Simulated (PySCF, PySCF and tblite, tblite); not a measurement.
# C₈H₁₄O: conformers and averaged spectra

Aim: find the conformers of C₈H₁₄O (`CC(=O)C1CCCCC1`), weigh them, and average their properties.

Computed with tblite 0.8.0 (tight binding) and PySCF 2.14.0 (DFT, with response routines of our own); each step states its level. Atoms count from 0 throughout.

## (1) The starting structure

23 atoms, charge 0, multiplicity 1; geometry from: MMFF94s geometry.

Bonds of the start (Å): C0–C1 1.51, C0–H10 1.09, C0–H11 1.09, C0–H9 1.09, C1–C3 1.52, C1–O2 1.24, C3–C4 1.55, C3–C8 1.52, C3–H12 1.09, C4–C5 1.53, C4–H13 1.09, C4–H14 1.09, C5–C6 1.53, C5–H15 1.09, C5–H16 1.09, C6–C7 1.53, C6–H17 1.10, C6–H18 1.10, C7–C8 1.52, C7–H19 1.10, C7–H20 1.10, C8–H21 1.10, C8–H22 1.09.

## (2) GFN2-xTB relaxation, conformer 1

Job settings and geometry (Å):

```
{"job": {"xc": "GFN2-xTB", "basis": "xTB", "kind": "relax"}, "charge": 0, "multiplicity": 1}
C      3.129100     0.216600     0.027600
C      1.890500    -0.007900     0.867500
O      1.974100     0.034300     2.108700
C      0.583500    -0.269700     0.131400
C     -0.450100    -0.937000     1.071700
C     -1.786900    -1.154800     0.351100
C     -2.321100     0.149700    -0.236300
C     -1.296300     0.817300    -1.147200
C      0.043400     1.022600    -0.451600
H      4.006300     0.221500     0.668600
H      3.219200    -0.588900    -0.703500
H      3.040700     1.179700    -0.478400
H      0.801800    -0.980900    -0.661800
H     -0.611100    -0.311400     1.949000
H     -0.069000    -1.887500     1.430900
H     -1.655000    -1.890400    -0.435700
H     -2.509600    -1.568400     1.060700
H     -3.245600    -0.059700    -0.788800
H     -2.582900     0.836800     0.587800
H     -1.147800     0.190800    -2.035500
H     -1.697000     1.782000    -1.494600
H     -0.079000     1.777900     0.342400
H      0.758100     1.454400    -1.158100
```

Run with:

```console
> OMP_NUM_THREADS=1 python ens_run.py task.json out
```

This one command runs the whole study; its stages follow in the order run.

Standard output:

```text
step      E/eV     max force
  0    -771.30993    2.703
  1    -771.33606    3.324
  2    -771.39611    0.379
  3    -771.40011    0.149
  4    -771.40700    0.337
  5    -771.41063    0.303
  6    -771.41386    0.117
  7    -771.41548    0.108
  8    -771.41720    0.179
  9    -771.41897    0.202
 10    -771.42090    0.137
 11    -771.42245    0.077
 12    -771.42355    0.079
 13    -771.42432    0.095
 14    -771.42489    0.063
 15    -771.42530    0.050
 16    -771.42565    0.056
 17    -771.42600    0.053
 18    -771.42633    0.041
 19    -771.42664    0.038
 20    -771.42664    0.038
 21    -771.42678    0.030
 22    -771.42708    0.049
 23    -771.42715    0.059
 24    -771.42728    0.051
 25    -771.42752    0.023
 26    -771.42758    0.024
 27    -771.42776    0.024
 28    -771.42787    0.024
 29    -771.42798    0.022
 30    -771.42806    0.019
 31    -771.42813    0.022
 32    -771.42819    0.020
 33    -771.42825    0.018
 34    -771.42831    0.020
 35    -771.42836    0.019
 36    -771.42841    0.014
 37    -771.42846    0.015
 38    -771.42852    0.020
 39    -771.42859    0.020
 40    -771.42865    0.017
 41    -771.42868    0.011
 42    -771.42870    0.009
 43    -771.42872    0.008
 44    -771.42873    0.010
 45    -771.42876    0.012
 46    -771.42879    0.016
 47    -771.42882    0.020
 48    -771.42887    0.022
 49    -771.42893    0.023
 50    -771.42903    0.034
 51    -771.42918    0.040
 52    -771.42938    0.039
 53    -771.42962    0.046
 54    -771.42991    0.042
 55    -771.43028    0.047
 56    -771.43074    0.058
 57    -771.43122    0.060
 58    -771.43157    0.064
 59    -771.43168    0.096
 60    -771.43235    0.047
 61    -771.43276    0.047
 62    -771.43329    0.058
 63    -771.43371    0.047
 64    -771.43418    0.068
 65    -771.43482    0.056
 66    -771.43541    0.046
 67    -771.43612    0.042
 68    -771.43644    0.041
 69    -771.43682    0.060
 70    -771.43707    0.036
 71    -771.43740    0.044
 72    -771.43796    0.049
 73    -771.43827    0.043
 74    -771.43873    0.050
 75    -771.43912    0.054
 76    -771.43949    0.060
 77    -771.44001    0.059
 78    -771.44070    0.057
 79    -771.44134    0.045
 80    -771.44167    0.037
 81    -771.44200    0.038
 82    -771.44225    0.035
 83    -771.44246    0.028
 84    -771.44261    0.039
 85    -771.44275    0.030
 86    -771.44290    0.026
 87    -771.44301    0.020
 88    -771.44309    0.022
 89    -771.44318    0.028
 90    -771.44330    0.032
 91    -771.44343    0.028
 92    -771.44357    0.022
 93    -771.44365    0.019
 94    -771.44373    0.019
 95    -771.44380    0.018
 96    -771.44387    0.018
 97    -771.44395    0.026
 98    -771.44404    0.028
 99    -771.44415    0.022
100    -771.44426    0.021
101    -771.44435    0.023
102    -771.44443    0.019
103    -771.44451    0.017
104    -771.44458    0.017
105    -771.44463    0.015
106    -771.44466    0.012
107    -771.44468    0.010
108    -771.44470    0.009
109    -771.44472    0.008
110    -771.44474    0.008
111    -771.44475    0.009
112    -771.44477    0.010
113    -771.44479    0.011
114    -771.44482    0.011
115    -771.44484    0.013
116    -771.44486    0.013
117    -771.44489    0.011
118    -771.44491    0.010
119    -771.44493    0.007
120    -771.44494    0.009
121    -771.44495    0.010
122    -771.44497    0.009
123    -771.44499    0.007
124    -771.44499    0.004
125    -771.44500    0.004
126    -771.44500    0.004
```

The energy fell by 0.135 eV, and the atoms moved 0.27 Å (root mean square).

**GFN2-xTB relaxation, conformer 2**

Job settings and geometry (Å):

```
{"job": {"xc": "GFN2-xTB", "basis": "xTB", "kind": "relax"}, "charge": 0, "multiplicity": 1}
C      2.813900    -0.162900     0.409100
C      1.976200    -0.154200    -0.862100
O      2.524200    -0.344500    -1.945400
C      0.472600     0.049500    -0.756400
C     -0.212100    -1.260900    -0.312000
C     -1.731100    -1.088900    -0.232600
C     -2.110100     0.081100     0.673200
C     -1.416600     1.378500     0.258900
C      0.098000     1.199800     0.176900
H      2.872600     0.853900     0.811700
H      2.360300    -0.830400     1.150000
H      3.810000    -0.522600     0.186400
H      0.123100     0.297900    -1.750000
H      0.175900    -1.588400     0.652100
H      0.022900    -2.051600    -1.028100
H     -2.135700    -0.916800    -1.222100
H     -2.178700    -2.009100     0.148600
H     -3.199100     0.209800     0.659500
H     -1.835800    -0.156700     1.717700
H     -1.801500     1.691600    -0.716900
H     -1.670800     2.176400     0.971100
H      0.479300     1.035000     1.189200
H      0.557900     2.140500    -0.168800
```

Standard output:

```text
step      E/eV     max force
  0    -771.34177    1.623
  1    -771.36231    1.972
  2    -771.38632    0.193
  3    -771.39010    0.162
  4    -771.39721    0.129
  5    -771.39969    0.119
  6    -771.40285    0.090
  7    -771.40419    0.093
  8    -771.40582    0.113
  9    -771.40755    0.110
 10    -771.40972    0.106
 11    -771.41189    0.090
 12    -771.41394    0.083
 13    -771.41555    0.099
 14    -771.41666    0.076
 15    -771.41737    0.054
 16    -771.41787    0.055
 17    -771.41823    0.050
 18    -771.41844    0.036
 19    -771.41844    0.036
 20    -771.41852    0.029
 21    -771.41865    0.051
 22    -771.41870    0.037
 23    -771.41876    0.036
 24    -771.41890    0.016
 25    -771.41892    0.014
 26    -771.41898    0.014
 27    -771.41901    0.012
 28    -771.41904    0.013
 29    -771.41907    0.014
 30    -771.41911    0.014
 31    -771.41916    0.015
 32    -771.41921    0.013
 33    -771.41926    0.016
 34    -771.41931    0.016
 35    -771.41936    0.018
 36    -771.41941    0.017
 37    -771.41946    0.014
 38    -771.41949    0.014
 39    -771.41951    0.013
 40    -771.41953    0.011
 41    -771.41956    0.012
 42    -771.41959    0.012
 43    -771.41961    0.010
 44    -771.41964    0.013
 45    -771.41968    0.015
 46    -771.41973    0.014
 47    -771.41978    0.012
 48    -771.41980    0.013
 49    -771.41982    0.013
 50    -771.41984    0.012
 51    -771.41987    0.010
 52    -771.41989    0.012
 53    -771.41992    0.012
 54    -771.41995    0.011
 55    -771.41998    0.010
 56    -771.42001    0.009
 57    -771.42003    0.011
 58    -771.42006    0.009
 59    -771.42008    0.008
 60    -771.42010    0.008
 61    -771.42011    0.007
 62    -771.42012    0.008
 63    -771.42012    0.006
 64    -771.42013    0.005
 65    -771.42014    0.005
 66    -771.42014    0.004
 67    -771.42014    0.005
 68    -771.42015    0.005
 69    -771.42016    0.007
 70    -771.42017    0.009
 71    -771.42018    0.010
 72    -771.42020    0.011
 73    -771.42023    0.015
 74    -771.42027    0.015
 75    -771.42031    0.011
 76    -771.42033    0.008
 77    -771.42034    0.007
 78    -771.42035    0.006
 79    -771.42036    0.006
 80    -771.42037    0.005
 81    -771.42037    0.005
 82    -771.42037    0.005
 83    -771.42038    0.004
 84    -771.42038    0.004
 85    -771.42039    0.004
 86    -771.42039    0.005
 87    -771.42039    0.002
```

Relaxing gained 0.079 eV and moved the atoms by 0.07 Å on average (rms).

## (3) GFN2-xTB relaxation, conformer 3

Job settings and geometry (Å):

```
{"job": {"xc": "GFN2-xTB", "basis": "xTB", "kind": "relax"}, "charge": 0, "multiplicity": 1}
C      2.830600    -0.573500     0.037700
C      1.658300     0.398200     0.091900
O      1.628000     1.246000     0.988700
C      0.574600     0.259600    -0.978300
C     -0.127200    -1.110800    -0.891400
C     -1.107100    -1.206500     0.268800
C     -2.126400    -0.075100     0.231000
C     -1.447600     1.293500     0.210100
C     -0.434400     1.402000    -0.931600
H      2.522000    -1.535400     0.463300
H      3.146500    -0.695100    -0.998500
H      3.656600    -0.173900     0.617900
H      1.102200     0.322000    -1.918300
H      0.603800    -1.927400    -0.834300
H     -0.684400    -1.258600    -1.830700
H     -1.622200    -2.170200     0.249400
H     -0.549900    -1.170400     1.222200
H     -2.764500    -0.196300    -0.651800
H     -2.784500    -0.144200     1.115100
H     -2.210100     2.071200     0.102300
H     -0.963100     1.475400     1.171800
H      0.075600     2.372900    -0.859900
H     -0.981600     1.423600    -1.871100
```

Standard output:

```text
step      E/eV     max force
  0    -771.27809    2.146
  1    -771.30623    2.587
  2    -771.34782    0.298
  3    -771.35319    0.202
  4    -771.36270    0.174
  5    -771.36594    0.184
  6    -771.37027    0.118
  7    -771.37181    0.107
  8    -771.37345    0.095
  9    -771.37526    0.158
 10    -771.37779    0.199
 11    -771.38034    0.172
 12    -771.38249    0.101
 13    -771.38405    0.093
 14    -771.38534    0.108
 15    -771.38655    0.120
 16    -771.38761    0.093
 17    -771.38837    0.056
 18    -771.38884    0.046
 19    -771.38922    0.062
 20    -771.38966    0.074
 21    -771.39017    0.069
 22    -771.39065    0.050
 23    -771.39103    0.042
 24    -771.39136    0.051
 25    -771.39168    0.055
 26    -771.39198    0.042
 27    -771.39221    0.034
 28    -771.39221    0.034
 29    -771.39231    0.029
 30    -771.39250    0.045
 31    -771.39255    0.042
 32    -771.39262    0.035
 33    -771.39287    0.020
 34    -771.39295    0.023
 35    -771.39321    0.025
 36    -771.39337    0.029
 37    -771.39360    0.036
 38    -771.39386    0.041
 39    -771.39424    0.041
 40    -771.39464    0.040
 41    -771.39504    0.047
 42    -771.39542    0.045
 43    -771.39584    0.048
 44    -771.39626    0.042
 45    -771.39665    0.031
 46    -771.39699    0.042
 47    -771.39729    0.052
 48    -771.39762    0.050
 49    -771.39798    0.041
 50    -771.39835    0.044
 51    -771.39871    0.040
 52    -771.39903    0.039
 53    -771.39934    0.036
 54    -771.39964    0.034
 55    -771.39994    0.035
 56    -771.40024    0.038
 57    -771.40054    0.037
 58    -771.40083    0.037
 59    -771.40110    0.039
 60    -771.40135    0.038
 61    -771.40160    0.040
 62    -771.40188    0.041
 63    -771.40219    0.046
 64    -771.40249    0.039
 65    -771.40271    0.026
 66    -771.40284    0.027
 67    -771.40295    0.026
 68    -771.40304    0.025
 69    -771.40315    0.022
 70    -771.40328    0.029
 71    -771.40336    0.024
 72    -771.40347    0.021
 73    -771.40361    0.026
 74    -771.40375    0.034
 75    -771.40386    0.032
 76    -771.40395    0.025
 77    -771.40404    0.023
 78    -771.40414    0.029
 79    -771.40423    0.028
 80    -771.40430    0.022
 81    -771.40436    0.019
 82    -771.40442    0.019
 83    -771.40449    0.026
 84    -771.40456    0.025
 85    -771.40461    0.016
 86    -771.40464    0.014
 87    -771.40468    0.020
 88    -771.40471    0.025
 89    -771.40475    0.019
 90    -771.40477    0.011
 91    -771.40479    0.012
 92    -771.40480    0.010
 93    -771.40481    0.014
 94    -771.40482    0.007
 95    -771.40482    0.007
 96    -771.40483    0.009
 97    -771.40483    0.007
 98    -771.40484    0.005
 99    -771.40484    0.005
100    -771.40484    0.005
101    -771.40485    0.004
```

Relaxing gained 0.127 eV and moved the atoms by 0.18 Å on average (rms).

## (4) DFT optimisation, start 1: PBE0-D3(BJ)/def2-SVP

Job settings and geometry (Å):

```
{"job": {"kind": "geom", "xc": "PBE0", "basis": "def2-SVP", "d3": "d3bj", "grid": 1, "maxiter": 40}, "charge": 0, "multiplicity": 1}
C      3.127260     0.030260     0.045470
C      1.866471     0.117486     0.868750
O      1.869185     0.438997     2.029915
C      0.589650    -0.205097     0.112576
C     -0.409755    -0.937789     1.010117
C     -1.723060    -1.181398     0.275121
C     -2.322772     0.137251    -0.202524
C     -1.333816     0.872686    -1.101299
C     -0.022378     1.121959    -0.363357
H      3.968545     0.445376     0.593941
H      3.329236    -1.016115    -0.178095
H      2.999948     0.557797    -0.896709
H      0.824317    -0.820366    -0.761646
H     -0.586668    -0.332925     1.900953
H      0.020247    -1.888430     1.333605
H     -1.543270    -1.830800    -0.585565
H     -2.424776    -1.692227     0.937187
H     -3.251280    -0.049312    -0.746116
H     -2.559155     0.761370     0.661992
H     -1.139928     0.273459    -1.994441
H     -1.758061     1.826061    -1.423158
H     -0.205148     1.755304     0.507223
H      0.680455     1.643437    -1.017735
```

Standard output:

```text
step      E/eV     max force
  0    -10552.61235   0.9903
  1    -10552.67158   0.2382
  2    -10552.67291   0.1145
  3    -10552.67313   0.1187
  4    -10552.67344   0.0472
  5    -10552.66937   0.6943
  6    -10552.67349   0.0391
  7    -10552.67336   0.0400
  8    -10552.67330   0.0381
  9    -10552.67335   0.0102
```

It took 5.5 min on 1 thread of Intel Xeon Platinum 8259CL at 2.50GHz, shared host; peak memory 0.9 GiB.

Relaxing gained 0.061 eV and moved the atoms by 0.10 Å on average (rms).

## (5) DFT optimisation, start 2: PBE0-D3(BJ)/def2-SVP

Job settings and geometry (Å):

```
{"job": {"kind": "geom", "xc": "PBE0", "basis": "def2-SVP", "d3": "d3bj", "grid": 1, "maxiter": 40}, "charge": 0, "multiplicity": 1}
C      2.786306    -0.135862     0.382001
C      1.965438    -0.186393    -0.881249
O      2.459780    -0.428381    -1.954749
C      0.473634     0.056053    -0.739489
C     -0.203805    -1.251501    -0.300093
C     -1.718228    -1.070034    -0.257126
C     -2.096936     0.069921     0.683684
C     -1.411037     1.364213     0.256714
C      0.104255     1.179886     0.229047
H      2.891833     0.901467     0.694470
H      2.303000    -0.687718     1.183296
H      3.774817    -0.546630     0.193112
H      0.098394     0.307363    -1.738050
H      0.154351    -1.535367     0.692201
H      0.058574    -2.050828    -0.996034
H     -2.085462    -0.848594    -1.261471
H     -2.188444    -1.998318     0.073897
H     -3.180144     0.205530     0.684582
H     -1.791438    -0.183180     1.701807
H     -1.761722     1.649793    -0.737440
H     -1.671712     2.169187     0.946929
H      0.448290     0.936489     1.235651
H      0.585504     2.109887    -0.081612
```

Standard output:

```text
step      E/eV     max force
  0    -10552.56033   0.7421
  1    -10552.61580   0.1597
  2    -10552.61718   0.0154
```

Wall time 1.7 min (1 thread of Intel Xeon Platinum 8259CL at 2.50GHz, shared host); peak memory 0.9 GiB.

The energy fell by 0.057 eV, and the atoms moved 0.03 Å (root mean square).

## (6) DFT optimisation, start 3: PBE0-D3(BJ)/def2-SVP

Job settings and geometry (Å):

```
{"job": {"kind": "geom", "xc": "PBE0", "basis": "def2-SVP", "d3": "d3bj", "grid": 1, "maxiter": 40}, "charge": 0, "multiplicity": 1}
C      2.652111    -0.623095     0.156904
C      1.618971     0.476708     0.074411
O      1.653820     1.431215     0.808988
C      0.575354     0.312618    -1.021157
C     -0.103750    -1.062090    -0.994369
C     -0.984116    -1.206767     0.243361
C     -2.051391    -0.117441     0.257525
C     -1.396675     1.259716     0.246445
C     -0.481799     1.419807    -0.965113
H      2.242394    -1.451800     0.731991
H      2.924898    -0.987067    -0.829559
H      3.533405    -0.254309     0.675990
H      1.132952     0.404803    -1.963433
H      0.637962    -1.860970    -1.029084
H     -0.728690    -1.154322    -1.886201
H     -1.453574    -2.193182     0.247514
H     -0.371234    -1.121493     1.143858
H     -2.690694    -0.226788    -0.622443
H     -2.680644    -0.223137     1.143404
H     -2.163524     2.036682     0.227063
H     -0.809542     1.392810     1.155812
H      0.016576     2.389348    -0.917142
H     -1.077562     1.385741    -1.880497
```

Standard output:

```text
step      E/eV     max force
  0    -10552.61580   0.7086
  1    -10552.66895   0.2487
  2    -10552.67110   0.0714
  3    -10552.67066   0.0933
  4    -10552.67082   0.0199
```

Wall time 2.5 min (1 thread of Intel Xeon Platinum 8259CL at 2.50GHz, shared host); peak memory 0.92 GiB.

The energy fell by 0.055 eV, and the atoms moved 0.04 Å (root mean square).

## (7) Shieldings, conformer 1: WP04/pcSseg-1 in chloroform

Job settings and geometry (Å):

```
{"job": {"xc": "WP04", "basis": "pcSseg-1", "solvent": "chloroform", "kind": "nmr", "pop": true}, "charge": 0, "multiplicity": 1}
C      3.130067     0.133043     0.035118
C      1.882681     0.029893     0.877437
O      1.912136     0.171765     2.077145
C      0.583270    -0.249166     0.139714
C     -0.437065    -0.953492     1.028936
C     -1.765367    -1.161312     0.311706
C     -2.326390     0.152427    -0.220965
C     -1.315248     0.862474    -1.114058
C      0.012134     1.075764    -0.395231
H      3.948632     0.564587     0.624535
H      3.419427    -0.878761    -0.294126
H      2.957735     0.727157    -0.874903
H      0.814498    -0.887208    -0.734304
H     -0.580588    -0.340367     1.934013
H     -0.027334    -1.915024     1.377626
H     -1.621744    -1.861923    -0.531339
H     -2.489122    -1.640844     0.990219
H     -3.265822    -0.022695    -0.769720
H     -2.580010     0.809509     0.630424
H     -1.141779     0.256953    -2.022226
H     -1.714845     1.830279    -1.457964
H     -0.135878     1.757760     0.460943
H      0.735858     1.566164    -1.066772
```

Standard output:

```text
coarse grid: 18456 points
cycle   1  E = -397.6926830515  dE =  8.897e-01  |g| = 1.200e+00  |ddm| = 4.304e+00
cycle   2  E = -396.9605074858  dE =  7.322e-01  |g| = 2.213e+00  |ddm| = 3.116e+00
cycle   3  E = -397.9495946779  dE = -9.891e-01  |g| = 4.008e-01  |ddm| = 2.542e+00
cycle   4  E = -397.9835308721  dE = -3.394e-02  |g| = 1.134e-01  |ddm| = 3.717e-01
cycle   5  E = -397.9862965538  dE = -2.766e-03  |g| = 3.393e-02  |ddm| = 1.137e-01
cycle   6  E = -397.9865540083  dE = -2.575e-04  |g| = 8.621e-03  |ddm| = 3.869e-02
cycle   7  E = -397.9865706606  dE = -1.665e-05  |g| = 1.691e-03  |ddm| = 8.417e-03
cycle   8  E = -397.9865711875  dE = -5.269e-07  |g| = 5.907e-04  |ddm| = 1.701e-03
final grid: 176080 points
cycle   9  E = -398.0867632442  dE = -8.817e-05  |g| = 1.173e-02  |ddm| = 5.441e-02
cycle  10  E = -398.0867022359  dE =  6.101e-05  |g| = 2.065e-02  |ddm| = 2.433e-02
cycle  11  E = -398.0867937284  dE = -9.149e-05  |g| = 3.877e-03  |ddm| = 1.671e-02
cycle  12  E = -398.0867965443  dE = -2.816e-06  |g| = 3.747e-04  |ddm| = 2.832e-03
cycle  13  E = -398.0867965696  dE = -2.534e-08  |g| = 1.821e-04  |ddm| = 5.033e-04
cycle  14  E = -398.0867965774  dE = -7.782e-09  |g| = 3.566e-05  |ddm| = 1.730e-04
cycle  15  E = -398.0867965777  dE = -2.962e-10  |g| = 7.936e-06  |ddm| = 3.463e-05
converged SCF energy = -398.0867965777

GIAO shielding tensors (ppm)
atom      isotropic    diamagn.    paramagn.     s11        s22        s33       span
  0 C      141.337     251.764    -110.427    119.608    129.039    175.364     55.756
  1 C      -50.400     252.616    -303.016   -132.101   -104.569     85.471    217.572
  2 O     -277.521     405.068    -682.589   -797.943   -383.503    348.884   1146.827
  3 C      119.762     255.656    -135.893    103.429    112.435    143.424     39.995
  4 C      143.266     250.086    -106.820    140.547    141.020    148.231      7.684
  5 C      144.069     249.564    -105.496    140.673    142.730    148.804      8.131
  6 C      143.388     249.488    -106.100    139.912    144.059    146.192      6.280
  7 C      142.272     249.720    -107.448    139.329    141.223    146.264      6.935
  8 C      138.277     252.286    -114.009    131.296    136.996    146.538     15.242
  9 H       29.793      26.457       3.336     26.513     27.993     34.872      8.358
 10 H       29.396      28.657       0.739     26.331     28.533     33.325      6.994
 11 H       28.936      31.219      -2.283     25.258     30.302     31.250      5.992
 12 H       29.416      37.447      -8.031     25.881     28.450     33.918      8.037
 13 H       30.063      34.031      -3.968     26.071     29.147     34.971      8.900
 14 H       30.334      32.295      -1.961     26.000     29.079     35.922      9.922
 15 H       30.455      32.169      -1.714     27.189     28.416     35.760      8.571
 16 H       30.037      28.657       1.380     25.520     28.008     36.582     11.061
 17 H       30.146      27.917       2.228     25.789     27.969     36.679     10.890
 18 H       30.476      31.210      -0.734     27.269     28.312     35.847      8.578
 19 H       30.363      32.651      -2.288     26.770     28.755     35.562      8.792
 20 H       29.971      29.506       0.465     25.425     28.034     36.454     11.029
 21 H       30.632      34.461      -3.829     27.488     29.576     34.832      7.345
 22 H       29.852      33.612      -3.760     25.236     29.265     35.055      9.819
```

Run time: 77 s. Hardware: 1 thread of Intel Xeon Platinum 8259CL at 2.50GHz, shared host; peak memory 1.3 GiB.

This run: HOMO -8.27 eV, LUMO -2.62 eV; dipole 3.67 D.

(Continued in part 2 of 3.)
